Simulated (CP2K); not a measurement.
**C3H5B− (SMILES B[C-]1[CH]C1) at GFN1-xTB**

Aim: the energy change on altering one bond length of C3H5B− at GFN1-xTB, from 2 runs. 

The calculation is run with CP2K 2026.2.

**1. The structure to begin with**

The species is C3H5B− (9 atoms), meant as a doublet with charge -1. As SMILES, `B[C-]1[CH]C1`. The coordinates come from a GFN2-xTB relaxation.

Bond lengths: B1–C2 1.461 Å, C2–C3 1.384 Å, C2–C4 1.509 Å, C3–C4 1.489 Å, B1–H5 1.206 Å, B1–H6 1.208 Å, C3–H7 1.082 Å, C4–H8 1.099 Å, C4–H9 1.104 Å. Some angles: B1–C2–C3 153.9°, B1–C2–C4 144.2°, C3–C2–C4 61.8°, C2–C3–C4 63.2°, C2–C4–C3 55.0°, C2–B1–H5 121.6°, C2–B1–H6 122.1°, C2–C3–H7 136.0°, C4–C3–H7 130.7°, C2–C4–H8 121.2°.

**2. Energy and forces at GFN1-xTB**

Input file job.inp:

```
&GLOBAL
   PROJECT job
   RUN_TYPE ENERGY_FORCE
   PRINT_LEVEL MEDIUM
&END

&FORCE_EVAL
   METHOD Quickstep
   &DFT
      CHARGE -1
      MULTIPLICITY 2
      UNRESTRICTED_KOHN_SHAM T
      ! Quickstep
      &QS
         METHOD XTB
         EPS_DEFAULT 1.0E-10
         &XTB
            GFN_TYPE 1
            CHECK_ATOMIC_CHARGES F
         &END
      &END
      ! no periodic images
      &POISSON
         PERIODIC NONE
         POISSON_SOLVER ANALYTIC
      &END
      ! SCF settings
      &SCF
         SCF_GUESS ATOMIC
         EPS_SCF 1.0E-06
         MAX_SCF 100
         ADDED_MOS 4
         &DIAGONALIZATION
            ALGORITHM STANDARD
         &END
         &MIXING
            METHOD BROYDEN_MIXING
            ALPHA 0.2
            NBUFFER 8
         &END
      &END
      ! extra output
      &PRINT
         &MOMENTS
            PERIODIC F
            REFERENCE COM
            MAX_MOMENT 1
         &END
         &MO ON
            ENERGIES T
            OCCUPATION_NUMBERS T
            NDIGITS 6
            &EACH
               QS_SCF 0
            &END
            ADD_LAST NUMERIC
         &END
         &HIRSHFELD OFF
         &END
      &END
   &END
   &SUBSYS
      &CELL
         ABC 12.1 12.3 9.8
         PERIODIC NONE
      &END
      &COORD
         B      4.942595     7.156780     5.124260
         C      5.928285     6.169710     4.689860
         C      7.056105     5.758520     4.000380
         C      6.276055     4.701200     4.701540
         H      5.051255     8.324510     4.842700
         H      3.987475     6.856020     5.799620
         H      8.112525     5.989900     4.027030
         H      5.705465     3.975490     4.105080
         H      6.620065     4.239330     5.643680
      &END
   &END
   ! extra output
   &PRINT
      &FORCES ON
      &END
   &END
&END
```

Command:

```sh
$ OMP_NUM_THREADS=1 cp2k.psmp -i job.inp -o job.out
```

Output:

```text
CP2K| version string:                                       CP2K version 2026.2
[...]
 GLOBAL| Method name                                                        CP2K
[...]
 GLOBAL| Run type                                                   ENERGY_FORCE
[...]
                             - Atoms:                                          9
[...]
                             - Spherical basis functions:                     26
[...]
 Number of electrons:                                                         11
[...]
     1 NoMix/Diag. 0.20E+00    0.0     0.08493617       -10.4949193752 -1.05E+01
[...]
    21 Broy./Diag. 0.20E+00    0.0     0.00000060       -10.5065747291  2.16E-07
  *** SCF run converged in    21 steps ***
[...]
 TB_DIPOLE| Moment [Debye]          1.46863472      -1.90597152      -0.64077462
 TB_DIPOLE| Derivative [a.u.]       0.00000000       0.00000000       0.00000000
[...]
 ENERGY| Total FORCE_EVAL ( QS ) energy [hartree]            -10.506574776087964
 FORCES| Atomic forces [hartree/bohr]
 FORCES|   Atom     x               y               z               |f|
 FORCES|      1  3.30736595E-03 -3.35005692E-03 -1.18607063E-03   4.85472084E-03
 FORCES|      2 -6.13011065E-03  2.33886408E-03  2.64772294E-03   7.07523699E-03
 FORCES|      3  5.72487020E-03  1.63860259E-03 -1.11064962E-03   6.05744994E-03
 FORCES|      4 -4.78264502E-03 -5.36029053E-03  3.94645324E-03   8.19639562E-03
 FORCES|      5  5.92743002E-05 -4.11316848E-04 -4.38649662E-04   6.04242102E-04
 FORCES|      6  1.13217775E-03 -9.34568148E-05 -5.21545006E-04   1.25002793E-03
 FORCES|      7 -5.48062893E-04  7.83775530E-04 -8.80311553E-04   1.29985593E-03
 FORCES|      8  5.09513498E-04  2.41253579E-03 -4.32024056E-04   2.50331335E-03
 FORCES|      9  7.27616873E-04  2.04134313E-03 -2.02492565E-03   2.96594538E-03
 FORCES| Sum    -3.73941329E-16 -2.23345648E-16 -1.98625838E-16
 FORCES| Total atomic force                                       4.78714549E-16
[...]
```

Wall time 0.3 s (1 thread of Arm Neoverse V2, shared host).

**3. The distorted shape**

Input file qs.inp:

```
&GLOBAL
    PROJECT qs
    RUN_TYPE ENERGY_FORCE
    PRINT_LEVEL MEDIUM
&END GLOBAL

&FORCE_EVAL
    METHOD Quickstep
    &DFT
        CHARGE -1
        MULTIPLICITY 2
        SPIN_POLARIZED T
        &QS
            METHOD XTB
            EPS_DEFAULT 1.0E-10
            &XTB
                GFN_TYPE 1
                CHECK_ATOMIC_CHARGES F
            &END XTB
        &END QS
        &POISSON
            PERIODIC NONE
            POISSON_SOLVER ANALYTIC
        &END POISSON
        &SCF
            SCF_GUESS ATOMIC
            EPS_SCF 1.0E-06
            MAX_SCF 100
            ADDED_MOS 4
            &DIAGONALIZATION
                ALGORITHM STANDARD
            &END DIAGONALIZATION
            &MIXING
                METHOD BROYDEN_MIXING
                ALPHA 0.2
                NBUFFER 8
            &END MIXING
        &END SCF
        &PRINT
            &MOMENTS
                PERIODIC F
                REFERENCE COM
                MAX_MOMENT 1
            &END MOMENTS
            &MO ON
                ENERGIES T
                OCCUPATION_NUMBERS T
                NDIGITS 6
                &EACH
                    QS_SCF 0
                &END EACH
                ADD_LAST NUMERIC
            &END MO
            &HIRSHFELD OFF
            &END HIRSHFELD
        &END PRINT
    &END DFT
    &SUBSYS
        &CELL
            ABC 12 12.3 9.8
            PERIODIC NONE
        &END CELL
        &COORD
            B      4.945422     7.156780     5.124260
            C      5.931112     6.169710     4.689860
            C      7.058932     5.758520     4.000380
            C      6.278882     4.701200     4.701540
            H      5.054082     8.324510     4.842700
            H      3.990302     6.856020     5.799620
            H      8.009698     5.966760     4.024365
            H      5.708292     3.975490     4.105080
            H      6.622892     4.239330     5.643680
        &END COORD
    &END SUBSYS
    &PRINT
        &FORCES ON
        &END FORCES
    &END PRINT
&END FORCE_EVAL
```

Command:

```sh
$ OMP_NUM_THREADS=1 cp2k.psmp -i qs.inp -o qs.out
```

Output:

```text
CP2K| version string:                                       CP2K version 2026.2
[...]
 GLOBAL| Method name                                                        CP2K
[...]
 GLOBAL| Run type                                                   ENERGY_FORCE
[...]
                             - Atoms:                                          9
[...]
                             - Spherical basis functions:                     26
[...]
 Number of electrons:                                                         11
[...]
     1 NoMix/Diag. 0.20E+00    0.0     0.08362137       -10.4866781933 -1.05E+01
[...]
    21 Broy./Diag. 0.20E+00    0.0     0.00000044       -10.4977456717  6.29E-07
  *** SCF run converged in    21 steps ***
[...]
 TB_DIPOLE| Moment [Debye]          1.62785822      -1.89665748      -0.67028055
 TB_DIPOLE| Derivative [a.u.]       0.00000000       0.00000000       0.00000000
[...]
 ENERGY| Total FORCE_EVAL ( QS ) energy [hartree]            -10.497745300207789
 FORCES| Atomic forces [hartree/bohr]
 FORCES|   Atom     x               y               z               |f|
 FORCES|      1  3.03042607E-03 -3.33988418E-03 -1.13218462E-03   4.64974736E-03
 FORCES|      2 -7.95315720E-03  1.03127543E-03  2.37192948E-03   8.36315060E-03
 FORCES|      3 -8.61623226E-02 -1.80129372E-02 -1.69991590E-03   8.80414758E-02
 FORCES|      4 -7.00137636E-03 -5.64605791E-03  4.25389418E-03   9.94951539E-03
 FORCES|      5  7.23735362E-05 -3.30384120E-04 -4.76203866E-04   5.84090504E-04
 FORCES|      6  1.12101497E-03 -4.16305237E-05 -3.82637582E-04   1.18525068E-03
 FORCES|      7  9.57545139E-02  2.20198274E-02 -6.71166680E-04   9.82560440E-02
 FORCES|      8  1.06458344E-04  2.37725917E-03 -2.37914670E-04   2.39150537E-03
 FORCES|      9  1.03206935E-03  1.94253196E-03 -2.02580035E-03   2.99039539E-03
 FORCES| Sum     5.02852968E-16 -3.81639165E-16 -5.55111512E-17
 FORCES| Total atomic force                                       6.33712117E-16
[...]
```

It took 0.3 s on 1 thread of Arm Neoverse V2, shared host.

**4. Outcome**

At GFN1-xTB:

```
                                                         quantity         value
                                        first shape: total energy  -10.50657 Eh
                  first shape: HOMO energy (highest over α and β)      -2.43 eV
                   first shape: LUMO energy (lowest over α and β)      -2.43 eV
                                   first shape: dispersion energy  -5.92 kJ/mol
                            first shape: largest force on an atom    0.421 eV/Å
                                    distorted shape: total energy  -10.49775 Eh
              distorted shape: HOMO energy (highest over α and β)      -2.38 eV
               distorted shape: LUMO energy (lowest over α and β)      -2.38 eV
                               distorted shape: dispersion energy  -5.93 kJ/mol
                        distorted shape: largest force on an atom    5.053 eV/Å
energy change with the C3–H7 bond shortened from 1.082 to 0.974 Å      0.240 eV
```

**Reading.** With the C3–H7 bond shortened from 1.082 to 0.974 Å the energy rises by 0.24 eV (5.5 kcal/mol). The first shape isn't relaxed at this level, so the change isn't measured from a minimum. The largest force (first shape) is 0.42 eV/Å: the shape isn't a stationary point for this species at this level.
